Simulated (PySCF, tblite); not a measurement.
# C3H6As+: diradical character, part 3 of 4

tblite 0.8.0 and PySCF 2.14.0. Atoms count from 0. Earlier steps stand in the parts before.

## 13. Diradical character: HF/def2-SVP, geometry of multiplicity 1

The job: settings as JSON, then the geometry in Å.

```
{"job": {"kind": "bs", "xc": "HF", "basis": "def2-SVP", "rks": true, "grid": 1}, "charge": 1, "high_spin_multiplicity": 3}
As     1.787399    -1.152074    -0.392228
C      0.139118    -0.603365     0.456313
C     -1.125924    -0.291317    -0.228159
C     -0.200392     0.871144     0.036401
H      2.608508     0.125975    -0.583784
H      0.101010    -0.875002     1.518767
H     -2.037230    -0.385685     0.369886
H     -1.229147    -0.536932    -1.290789
H      0.269168     1.328641    -0.840491
H     -0.294847     1.527823     0.909028
```

With the program's defaults for keys left out, this is: HF/def2-SVP high-spin, broken-symmetry and restricted single points, gas phase.

The log of the run:

```text
high-spin state, multiplicity 3
final grid: 78936 points
cycle   1  E = -2350.4527959239  dE =  2.630e-01  |g| = 3.651e-01  |ddm| = 2.215e+00
cycle   2  E = -2350.5396439370  dE = -8.685e-02  |g| = 2.086e-01  |ddm| = 6.561e-01
cycle   3  E = -2350.5633505889  dE = -2.371e-02  |g| = 4.959e-02  |ddm| = 2.316e-01
cycle   4  E = -2350.5670541771  dE = -3.704e-03  |g| = 2.195e-02  |ddm| = 1.197e-01
cycle   5  E = -2350.5678037290  dE = -7.496e-04  |g| = 1.317e-02  |ddm| = 4.303e-02
cycle   6  E = -2350.5684536084  dE = -6.499e-04  |g| = 8.716e-03  |ddm| = 5.106e-02
cycle   7  E = -2350.5689052646  dE = -4.517e-04  |g| = 5.646e-03  |ddm| = 5.253e-02
cycle   8  E = -2350.5691336901  dE = -2.284e-04  |g| = 3.861e-03  |ddm| = 3.966e-02
cycle   9  E = -2350.5692664445  dE = -1.328e-04  |g| = 2.274e-03  |ddm| = 3.722e-02
cycle  10  E = -2350.5693129328  dE = -4.649e-05  |g| = 1.012e-03  |ddm| = 2.682e-02
cycle  11  E = -2350.5693195583  dE = -6.626e-06  |g| = 5.101e-04  |ddm| = 9.706e-03
cycle  12  E = -2350.5693206080  dE = -1.050e-06  |g| = 2.688e-04  |ddm| = 2.876e-03
cycle  13  E = -2350.5693209135  dE = -3.055e-07  |g| = 1.352e-04  |ddm| = 2.096e-03
cycle  14  E = -2350.5693209541  dE = -4.052e-08  |g| = 8.891e-05  |ddm| = 8.590e-04
cycle  15  E = -2350.5693209806  dE = -2.656e-08  |g| = 3.955e-05  |ddm| = 5.997e-04
cycle  16  E = -2350.5693209850  dE = -4.342e-09  |g| = 2.181e-05  |ddm| = 1.674e-04
converged SCF energy = -2350.5693209850

broken-symmetry state, M_S = 0, start: spins of the second site flipped
final grid: 37704 points
cycle   1  E = -2350.5561515927  dE = -1.887e-02  |g| = 4.957e-02  |ddm| = 2.220e-01
cycle   2  E = -2350.5623822640  dE = -6.231e-03  |g| = 2.761e-02  |ddm| = 1.238e-01
cycle   3  E = -2350.5658298816  dE = -3.448e-03  |g| = 1.905e-02  |ddm| = 1.087e-01
cycle   4  E = -2350.5672247017  dE = -1.395e-03  |g| = 1.159e-02  |ddm| = 6.967e-02
cycle   5  E = -2350.5683703222  dE = -1.146e-03  |g| = 6.849e-03  |ddm| = 9.302e-02
cycle   6  E = -2350.5687347355  dE = -3.644e-04  |g| = 5.438e-03  |ddm| = 4.441e-02
cycle   7  E = -2350.5690236076  dE = -2.889e-04  |g| = 4.305e-03  |ddm| = 4.277e-02
cycle   8  E = -2350.5693113489  dE = -2.877e-04  |g| = 2.805e-03  |ddm| = 5.840e-02
cycle   9  E = -2350.5694456978  dE = -1.343e-04  |g| = 1.513e-03  |ddm| = 4.770e-02
cycle  10  E = -2350.5694780126  dE = -3.231e-05  |g| = 7.515e-04  |ddm| = 2.448e-02
cycle  11  E = -2350.5694838907  dE = -5.878e-06  |g| = 2.661e-04  |ddm| = 1.242e-02
cycle  12  E = -2350.5694841546  dE = -2.639e-07  |g| = 1.409e-04  |ddm| = 1.425e-03
cycle  13  E = -2350.5694842228  dE = -6.822e-08  |g| = 7.926e-05  |ddm| = 7.041e-04
cycle  14  E = -2350.5694842519  dE = -2.906e-08  |g| = 3.796e-05  |ddm| = 6.543e-04
cycle  15  E = -2350.5694842555  dE = -3.572e-09  |g| = 2.105e-05  |ddm| = 1.668e-04
converged SCF energy = -2350.5694842555

<S^2> high spin = 2.0224, broken symmetry = 0.6227
E(HS) - E(BS) = 35.83 cm-1
J_noodleman = -35.83 cm-1
J_unprojected = -17.92 cm-1
J_yamaguchi = -25.60 cm-1

restricted closed-shell singlet
final grid: 37704 points
cycle   1  E = -2350.5586477470  dE = -7.912e-03  |g| = 7.408e-02  |ddm| = 3.214e-01
cycle   2  E = -2350.5598953520  dE = -1.248e-03  |g| = 4.204e-02  |ddm| = 1.170e-01
cycle   3  E = -2350.5603623191  dE = -4.670e-04  |g| = 7.077e-03  |ddm| = 3.968e-02
cycle   4  E = -2350.5604219206  dE = -5.960e-05  |g| = 2.583e-03  |ddm| = 2.561e-02
cycle   5  E = -2350.5604305606  dE = -8.640e-06  |g| = 1.247e-03  |ddm| = 8.329e-03
cycle   6  E = -2350.5604345250  dE = -3.964e-06  |g| = 7.556e-04  |ddm| = 5.977e-03
cycle   7  E = -2350.5604365741  dE = -2.049e-06  |g| = 4.784e-04  |ddm| = 4.544e-03
cycle   8  E = -2350.5604378974  dE = -1.323e-06  |g| = 2.084e-04  |ddm| = 5.236e-03
cycle   9  E = -2350.5604381253  dE = -2.279e-07  |g| = 8.550e-05  |ddm| = 2.360e-03
cycle  10  E = -2350.5604381493  dE = -2.395e-08  |g| = 3.509e-05  |ddm| = 7.415e-04
cycle  11  E = -2350.5604381523  dE = -3.055e-09  |g| = 9.465e-06  |ddm| = 2.902e-04
converged SCF energy = -2350.5604381523
```

Wall time 2.2 s (1 thread of Intel Xeon at 2.60GHz, shared host); peak memory 0.53 GiB.

From this job:

```
                                                                           quantity          value
                                                                      J (Yamaguchi)       -26 cm⁻¹
                                                      low less high spin, projected  -0.1 kcal/mol
closed shell less high spin (no spin gap: the broken-symmetry state lies far lower)   5.6 kcal/mol
```

## 14. Diradical character: B3LYP/def2-SVP, geometry of multiplicity 1

The job, as its differences from that of step 13:

```diff
@@ -1,2 +1,2 @@
-{"job": {"kind": "bs", "xc": "HF", "basis": "def2-SVP", "rks": true, "grid": 1}, "charge": 1, "high_spin_multiplicity": 3}
+{"job": {"kind": "bs", "xc": "B3LYP", "basis": "def2-SVP", "rks": true, "grid": 1}, "charge": 1, "high_spin_multiplicity": 3}
 As     1.787399    -1.152074    -0.392228
```

With the program's defaults for keys left out, this is: B3LYP/def2-SVP high-spin, broken-symmetry and restricted single points, gas phase.

The log of the run:

```text
high-spin state, multiplicity 3
final grid: 37704 points
cycle   1  E = -2353.0812771842  dE = -2.676e-02  |g| = 1.066e-01  |ddm| = 5.493e-01
cycle   2  E = -2353.0827034969  dE = -1.426e-03  |g| = 8.468e-02  |ddm| = 1.466e-01
cycle   3  E = -2353.0844448823  dE = -1.741e-03  |g| = 2.037e-02  |ddm| = 6.848e-02
cycle   4  E = -2353.0847124720  dE = -2.676e-04  |g| = 6.429e-03  |ddm| = 3.134e-02
cycle   5  E = -2353.0847454221  dE = -3.295e-05  |g| = 3.141e-03  |ddm| = 1.311e-02
cycle   6  E = -2353.0847533644  dE = -7.942e-06  |g| = 1.474e-03  |ddm| = 6.640e-03
cycle   7  E = -2353.0847550122  dE = -1.648e-06  |g| = 3.237e-04  |ddm| = 2.939e-03
cycle   8  E = -2353.0847551228  dE = -1.106e-07  |g| = 2.109e-04  |ddm| = 8.881e-04
cycle   9  E = -2353.0847551600  dE = -3.720e-08  |g| = 5.642e-05  |ddm| = 3.957e-04
cycle  10  E = -2353.0847551632  dE = -3.162e-09  |g| = 2.347e-05  |ddm| = 1.341e-04
converged SCF energy = -2353.0847551632

broken-symmetry state, M_S = 0, start: spins of the second site flipped
final grid: 37704 points
cycle   1  E = -2353.0781741847  dE = -3.584e-03  |g| = 1.769e-02  |ddm| = 1.352e-01
cycle   2  E = -2353.0783423424  dE = -1.682e-04  |g| = 2.465e-02  |ddm| = 7.580e-02
cycle   3  E = -2353.0788413348  dE = -4.990e-04  |g| = 6.410e-03  |ddm| = 4.115e-02
cycle   4  E = -2353.0793496915  dE = -5.084e-04  |g| = 7.038e-03  |ddm| = 8.231e-02
cycle   5  E = -2353.0793160917  dE =  3.360e-05  |g| = 6.941e-03  |ddm| = 4.780e-03
cycle   6  E = -2353.0784351803  dE =  8.809e-04  |g| = 6.464e-03  |ddm| = 1.886e-01
cycle   7  E = -2353.0783601439  dE =  7.504e-05  |g| = 6.440e-03  |ddm| = 7.552e-02
cycle   8  E = -2353.0783796039  dE = -1.946e-05  |g| = 4.166e-03  |ddm| = 3.762e-03
cycle   9  E = -2353.0783914248  dE = -1.182e-05  |g| = 2.412e-03  |ddm| = 1.127e-02
cycle  10  E = -2353.0783955095  dE = -4.085e-06  |g| = 9.860e-04  |ddm| = 9.909e-03
cycle  11  E = -2353.0783955883  dE = -7.876e-08  |g| = 1.027e-04  |ddm| = 5.534e-03
cycle  12  E = -2353.0783955589  dE =  2.937e-08  |g| = 1.927e-04  |ddm| = 2.100e-03
cycle  13  E = -2353.0783955774  dE = -1.846e-08  |g| = 2.606e-05  |ddm| = 9.110e-04
cycle  14  E = -2353.0783955781  dE = -7.012e-10  |g| = 6.089e-06  |ddm| = 7.612e-05
converged SCF energy = -2353.0783955781

<S^2> high spin = 2.0045, broken symmetry = 1.0108
E(HS) - E(BS) = -1395.77 cm-1
J_noodleman = 1395.77 cm-1
J_unprojected = 697.88 cm-1
J_yamaguchi = 1404.57 cm-1

restricted closed-shell singlet
final grid: 37704 points
cycle   1  E = -2352.7046295521  dE =  3.634e-01  |g| = 9.917e-01  |ddm| = 1.819e+00
cycle   2  E = -2351.6294101451  dE =  1.075e+00  |g| = 2.215e+00  |ddm| = 3.977e+00
cycle   3  E = -2353.0121942502  dE = -1.383e+00  |g| = 4.579e-01  |ddm| = 3.099e+00
cycle   4  E = -2353.0819693855  dE = -6.978e-02  |g| = 1.338e-01  |ddm| = 6.531e-01
cycle   5  E = -2353.0867584870  dE = -4.789e-03  |g| = 6.804e-02  |ddm| = 1.801e-01
cycle   6  E = -2353.0881780310  dE = -1.420e-03  |g| = 1.392e-02  |ddm| = 1.054e-01
cycle   7  E = -2353.0882780274  dE = -1.000e-04  |g| = 4.977e-03  |ddm| = 3.318e-02
cycle   8  E = -2353.0883108346  dE = -3.281e-05  |g| = 2.495e-03  |ddm| = 2.361e-02
cycle   9  E = -2353.0883302102  dE = -1.938e-05  |g| = 1.163e-03  |ddm| = 2.280e-02
cycle  10  E = -2353.0883365464  dE = -6.336e-06  |g| = 1.227e-03  |ddm| = 1.567e-02
cycle  11  E = -2353.0883384355  dE = -1.889e-06  |g| = 2.102e-04  |ddm| = 9.863e-03
cycle  12  E = -2353.0883385354  dE = -9.992e-08  |g| = 7.912e-05  |ddm| = 3.177e-03
cycle  13  E = -2353.0883385373  dE = -1.930e-09  |g| = 5.250e-05  |ddm| = 3.295e-04
converged SCF energy = -2353.0883385373
```

Wall time 9.1 s (1 thread of Intel Xeon at 2.60GHz, shared host); peak memory 0.53 GiB.

J and the spin gap of this run are not to be taken as properties: a closed-shell solution lies below the broken-symmetry one.

Key values:

```csv
quantity,value
closed shell less high spin,-2.2 kcal/mol
```

## 15. Diradical character: M06-2X/def2-SVP, geometry of multiplicity 1

The job, as its differences from that of step 14:

```diff
@@ -1,2 +1,2 @@
-{"job": {"kind": "bs", "xc": "B3LYP", "basis": "def2-SVP", "rks": true, "grid": 1}, "charge": 1, "high_spin_multiplicity": 3}
+{"job": {"kind": "bs", "xc": "M06-2X", "basis": "def2-SVP", "rks": true, "grid": 2}, "charge": 1, "high_spin_multiplicity": 3}
 As     1.787399    -1.152074    -0.392228
```

Level: M06-2X/def2-SVP high-spin, broken-symmetry and restricted single points, gas phase.

The log of the run:

```text
high-spin state, multiplicity 3
final grid: 78936 points
cycle   1  E = -2352.9967792334  dE = -1.380e-02  |g| = 4.451e-02  |ddm| = 2.958e-01
cycle   2  E = -2352.9971218045  dE = -3.426e-04  |g| = 4.452e-02  |ddm| = 9.040e-02
cycle   3  E = -2352.9981484875  dE = -1.027e-03  |g| = 6.440e-03  |ddm| = 4.616e-02
cycle   4  E = -2352.9982018167  dE = -5.333e-05  |g| = 2.790e-03  |ddm| = 1.619e-02
cycle   5  E = -2352.9982108422  dE = -9.026e-06  |g| = 9.510e-04  |ddm| = 6.146e-03
cycle   6  E = -2352.9982121010  dE = -1.259e-06  |g| = 4.093e-04  |ddm| = 2.223e-03
cycle   7  E = -2352.9982124133  dE = -3.123e-07  |g| = 1.363e-04  |ddm| = 1.212e-03
cycle   8  E = -2352.9982124512  dE = -3.797e-08  |g| = 6.700e-05  |ddm| = 4.225e-04
cycle   9  E = -2352.9982124591  dE = -7.866e-09  |g| = 2.791e-05  |ddm| = 1.952e-04
converged SCF energy = -2352.9982124591

broken-symmetry state, M_S = 0, start: spins of the second site flipped
final grid: 78936 points
cycle   1  E = -2352.9891323677  dE = -1.006e-02  |g| = 2.636e-02  |ddm| = 2.031e-01
cycle   2  E = -2352.9918606129  dE = -2.728e-03  |g| = 1.421e-02  |ddm| = 1.094e-01
cycle   3  E = -2352.9934714137  dE = -1.611e-03  |g| = 1.503e-02  |ddm| = 9.492e-02
cycle   4  E = -2352.9942723135  dE = -8.009e-04  |g| = 1.106e-02  |ddm| = 4.920e-02
cycle   5  E = -2352.9953463038  dE = -1.074e-03  |g| = 1.139e-02  |ddm| = 7.173e-02
cycle   6  E = -2352.9968997539  dE = -1.553e-03  |g| = 1.050e-02  |ddm| = 1.070e-01
cycle   7  E = -2352.9995314735  dE = -2.632e-03  |g| = 8.185e-03  |ddm| = 2.057e-01
cycle   8  E = -2353.0006882432  dE = -1.157e-03  |g| = 6.055e-03  |ddm| = 1.215e-01
cycle   9  E = -2353.0011905954  dE = -5.024e-04  |g| = 4.436e-03  |ddm| = 7.112e-02
cycle  10  E = -2353.0016241686  dE = -4.336e-04  |g| = 8.276e-03  |ddm| = 1.558e-01
cycle  11  E = -2353.0016589414  dE = -3.477e-05  |g| = 3.165e-03  |ddm| = 2.558e-02
cycle  12  E = -2353.0016829574  dE = -2.402e-05  |g| = 2.288e-03  |ddm| = 2.561e-02
cycle  13  E = -2353.0016883960  dE = -5.439e-06  |g| = 6.245e-04  |ddm| = 7.660e-03
cycle  14  E = -2353.0016896530  dE = -1.257e-06  |g| = 2.664e-04  |ddm| = 7.099e-03
cycle  15  E = -2353.0016898311  dE = -1.781e-07  |g| = 8.995e-05  |ddm| = 1.383e-03
cycle  16  E = -2353.0016898736  dE = -4.251e-08  |g| = 5.018e-05  |ddm| = 6.916e-04
cycle  17  E = -2353.0016898884  dE = -1.479e-08  |g| = 3.326e-05  |ddm| = 2.876e-04
cycle  18  E = -2353.0016898969  dE = -8.498e-09  |g| = 2.513e-05  |ddm| = 2.289e-04
converged SCF energy = -2353.0016898969

<S^2> high spin = 2.0069, broken symmetry = 0.4817
E(HS) - E(BS) = 763.21 cm-1
J_noodleman = -763.21 cm-1
J_unprojected = -381.60 cm-1
J_yamaguchi = -500.41 cm-1

restricted closed-shell singlet
final grid: 78936 points
cycle   1  E = -2352.9912598843  dE = -4.140e-03  |g| = 1.651e-01  |ddm| = 4.594e-01
cycle   2  E = -2352.9901060713  dE =  1.154e-03  |g| = 1.816e-01  |ddm| = 3.484e-01
cycle   3  E = -2352.9984962768  dE = -8.390e-03  |g| = 1.069e-02  |ddm| = 1.697e-01
cycle   4  E = -2352.9985302295  dE = -3.395e-05  |g| = 3.678e-03  |ddm| = 1.590e-02
cycle   5  E = -2352.9985365581  dE = -6.329e-06  |g| = 1.245e-03  |ddm| = 6.292e-03
cycle   6  E = -2352.9985383330  dE = -1.775e-06  |g| = 4.790e-04  |ddm| = 4.496e-03
cycle   7  E = -2352.9985388342  dE = -5.012e-07  |g| = 2.515e-04  |ddm| = 2.425e-03
cycle   8  E = -2352.9985390761  dE = -2.418e-07  |g| = 1.603e-04  |ddm| = 1.705e-03
cycle   9  E = -2352.9985392518  dE = -1.757e-07  |g| = 9.217e-05  |ddm| = 2.056e-03
cycle  10  E = -2352.9985392993  dE = -4.753e-08  |g| = 4.171e-05  |ddm| = 1.152e-03
cycle  11  E = -2352.9985393093  dE = -9.997e-09  |g| = 1.705e-05  |ddm| = 6.632e-04
converged SCF energy = -2352.9985393093
```

Run time: 26 s. Hardware: 1 thread of Intel Xeon at 2.60GHz, shared host; peak memory 0.53 GiB.

Key values:

```csv
quantity,value
J (Yamaguchi),-500 cm⁻¹
"low less high spin, projected",-2.9 kcal/mol
closed shell less high spin,-0.2 kcal/mol
```

## 16. Diradical character: CASSCF and SC-NEVPT2/def2-SVP (4,4), geometry of multiplicity 1

The job, as its differences from that of step 15:

```diff
@@ -1,2 +1,2 @@
-{"job": {"kind": "bs", "xc": "M06-2X", "basis": "def2-SVP", "rks": true, "grid": 2}, "charge": 1, "high_spin_multiplicity": 3}
+{"job": {"kind": "cas", "basis": "def2-SVP", "active": "natural", "max": 6, "thr": 0.006, "orbitals": "high"}, "charge": 1, "high_spin_multiplicity": 3}
 As     1.787399    -1.152074    -0.392228
```

Method: CASSCF and SC-NEVPT2/def2-SVP spin states, gas phase.

The log of the run:

```text
start orbitals: natural orbitals of the high-spin HF determinant (converged)
active space: 4 electrons in 4 orbitals, 26 closed; orbitals optimised for multiplicities 3
macro   0  E = -2350.5722304855  dE =  0.000e+00  |g| = 2.065e-02
macro   1  E = -2350.5728748927  dE = -6.444e-04  |g| = 1.157e-02
macro   2  E = -2350.5735703889  dE = -6.955e-04  |g| = 1.523e-02
macro   3  E = -2350.5737139788  dE = -1.436e-04  |g| = 6.659e-03
macro   4  E = -2350.5738633540  dE = -1.494e-04  |g| = 5.482e-03
macro   5  E = -2350.5743996118  dE = -5.363e-04  |g| = 2.373e-02
macro   6  E = -2350.5702326198  step rejected
macro   7  E = -2350.5747945681  dE = -3.950e-04  |g| = 4.083e-02
macro   8  E = -2350.5752440571  dE = -4.495e-04  |g| = 4.495e-02
macro   9  E = -2350.5761880258  dE = -9.440e-04  |g| = 5.058e-02
macro  10  E = -2350.5777552637  dE = -1.567e-03  |g| = 3.579e-02
macro  11  E = -2350.5782529847  dE = -4.977e-04  |g| = 2.268e-02
macro  12  E = -2350.5784257215  dE = -1.727e-04  |g| = 1.683e-02
macro  13  E = -2350.5784916221  dE = -6.590e-05  |g| = 1.426e-02
macro  14  E = -2350.5785207463  dE = -2.912e-05  |g| = 1.202e-02
macro  15  E = -2350.5785343344  dE = -1.359e-05  |g| = 1.037e-02
macro  16  E = -2350.5785495780  dE = -1.524e-05  |g| = 2.739e-03
macro  17  E = -2350.5785532525  dE = -3.674e-06  |g| = 1.750e-03
macro  18  E = -2350.5785549911  dE = -1.739e-06  |g| = 1.549e-03
macro  19  E = -2350.5785559329  dE = -9.418e-07  |g| = 8.705e-04
macro  20  E = -2350.5785562550  dE = -3.221e-07  |g| = 4.543e-04
macro  21  E = -2350.5785563961  dE = -1.411e-07  |g| = 3.398e-04
macro  22  E = -2350.5785564514  dE = -5.532e-08  |g| = 2.164e-04
CASSCF converged, mean energy = -2350.5785564514
2S+1 = 3  root 0  E(CAS) = -2350.57855645  E(NEVPT2) = -2351.17651773  occupations 1.978 1.001 1.000 0.021
2S+1 = 3  root 1  E(CAS) = -2350.32377696  E(NEVPT2) = -2350.98937854  occupations 1.877 1.041 1.000 0.082
2S+1 = 1  root 0  E(CAS) = -2350.57525103  E(NEVPT2) = -2351.18009274  occupations 1.982 1.919 0.076 0.023
2S+1 = 1  root 1  E(CAS) = -2350.52501515  E(NEVPT2) = -2351.13765205  occupations 1.973 1.012 0.988 0.027
2S+1 = 1  root 2  E(CAS) = -2350.42880841  E(NEVPT2) = -2351.05241820  occupations 1.950 1.939 0.100 0.011
D(spin-spin) = 0.1960 cm-1, E/D = 0.129
D(spin-orbit) = -469.9842 cm-1, D(total) = -469.7882 cm-1, E/D = 0.003
```

It took 5.1 s on 1 thread of Intel Xeon at 2.60GHz, shared host; peak memory 0.53 GiB.

J and the spin gap of this run are not to be taken as properties: the orbitals were optimised for multiplicity 3 alone, so the other state lies too high.

(Part 3 of 4 ends here.)
